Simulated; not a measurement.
# Ga: one candidate structure

Aim: relax Ga from this start, alpha-boron type (R-3m, No. 166), and see where it ends.

Method: DFT PBE, scalar-relativistic, plane waves, PAW.

### Step 1. The starting structure

Symmetry: R-3m, No. 166, trigonal system. The conventional cell has a = 6.922 Å, b = 6.922 Å, c = 17.707 Å, α = 90.00°, β = 90.00°, γ = 120.00°. Around Ga (site symmetry m) lie 6 Ga at 2.35 to 2.54 Å. Ga (site symmetry m) is surrounded by 7 Ga at 2.51 to 2.83 Å.

Structure file:

```
CELL_PARAMETERS angstrom
3.46096 1.99819 5.90234
-3.46096 1.99819 5.90234
0.00000 -3.99638 5.90234
ATOMIC_POSITIONS crystal
Ga 0.01019 0.65361 0.01019
Ga 0.01019 0.01019 0.65361
Ga 0.65361 0.01019 0.01019
Ga 0.98981 0.34639 0.98981
Ga 0.34639 0.98981 0.98981
Ga 0.98981 0.98981 0.34639
Ga 0.22118 0.63060 0.22118
Ga 0.22118 0.22118 0.63060
Ga 0.63060 0.22118 0.22118
Ga 0.77882 0.36940 0.77882
Ga 0.36940 0.77882 0.77882
Ga 0.77882 0.77882 0.36940
```

### Step 2. Quick check of gap, pressure and forces

The input, input.yaml:

```yaml
crystal:
  lattice:
    - [3.4609644385, 1.9981887503, 5.9023362359]
    - [-3.4609644385, 1.9981887503, 5.9023362359]
    - [0.0, -3.9963775004, 5.9023362359]
  atoms:
    - { symbol: Ga, position: [0.01019, 0.65361, 0.01019] }
    - { symbol: Ga, position: [0.01019, 0.01019, 0.65361] }
    - { symbol: Ga, position: [0.65361, 0.01019, 0.01019] }
    - { symbol: Ga, position: [0.98981, 0.34639, 0.98981] }
    - { symbol: Ga, position: [0.34639, 0.98981, 0.98981] }
    - { symbol: Ga, position: [0.98981, 0.98981, 0.34639] }
    - { symbol: Ga, position: [0.22118, 0.6306, 0.22118] }
    - { symbol: Ga, position: [0.22118, 0.22118, 0.6306] }
    - { symbol: Ga, position: [0.6306, 0.22118, 0.22118] }
    - { symbol: Ga, position: [0.77882, 0.3694, 0.77882] }
    - { symbol: Ga, position: [0.3694, 0.77882, 0.77882] }
    - { symbol: Ga, position: [0.77882, 0.77882, 0.3694] }
basis:
  ecutwfc: 420
kpoints:
  mp_grid: { grid: [3, 3, 3] }
hamiltonian:
  xc: pbe
scf:
  occupations: { method: gaussian, width: 0.1 }
  lower_state_search: "off"
output:
  forces: true
  stress: true
  eigenvalues: true
```

Output (excerpt; [...] marks lines left out):

```text
Warning: RAYON_NUM_THREADS=1 ignored (pool sized by the plan → 1); use --threads N
[...]
Pseudopotentials: kind: paw
Pseudopotential: Ga, paw, valence charge 13, recommended cutoff 420 eV (normal), Ga.paw
Functional definition: PBE
[...]
Crystal: 12 atoms, lattice volume = 244.911 Å³
Basis set: ecut = 420 eV, 4789 PW (Γ), exchange–correlation on 96×96×96 points (8 copies of the dense FFT grid, shifted against one another)
Bands: 94, of which v1, the nominal top of the filled ones, is band 78 counted from 1 (77 counted from 0)
Symmetry: 12 space group operations
Space group: R-3m (ITA 166), of the structure as read, at distance tolerance 6.3e-5 Å
k-points: 6 of 27
[...]
Entropy (-TS):   -0.012700 eV (-1.058 meV/atom)
Fermi energy:    8.254198 eV
[...]
--- Forces (eV/Å), atoms counted from 1 ---
  atom   1  Ga     0.76075951    -0.43922471    -0.44128618
  atom   2  Ga    -0.00000000     0.87844942    -0.44128618
  atom   3  Ga    -0.76075951    -0.43922471    -0.44128618
  atom   4  Ga    -0.76075951     0.43922471     0.44128618
  atom   5  Ga     0.76075951     0.43922471     0.44128618
  atom   6  Ga    -0.00000000    -0.87844942     0.44128618
  atom   7  Ga     1.45788775    -0.84171189     0.46484449
  atom   8  Ga     0.00000000     1.68342377     0.46484449
[...]
--- Stress (GPa, compression-positive) ---
        9.089361      -0.000000       0.000000
       -0.000000       9.089361       0.000000
        0.000000       0.000000      10.311823
  P = ⅓ Tr σ = 9.4968 GPa (94.968 kbar)
--- Band table (eV; the first three rows and the last of 6) ---
[...]
```

It took 5.8 s on 1 thread of an x86-64 CPU, shared host; peak memory 0.6 GiB.

From the probe: pressure 9.5 GPa, largest force 1.75 eV/Å, gap on this mesh none (metal). Stress or forces are large, so a loose relaxation on a coarse mesh comes first.

[end of part 1 of 3]
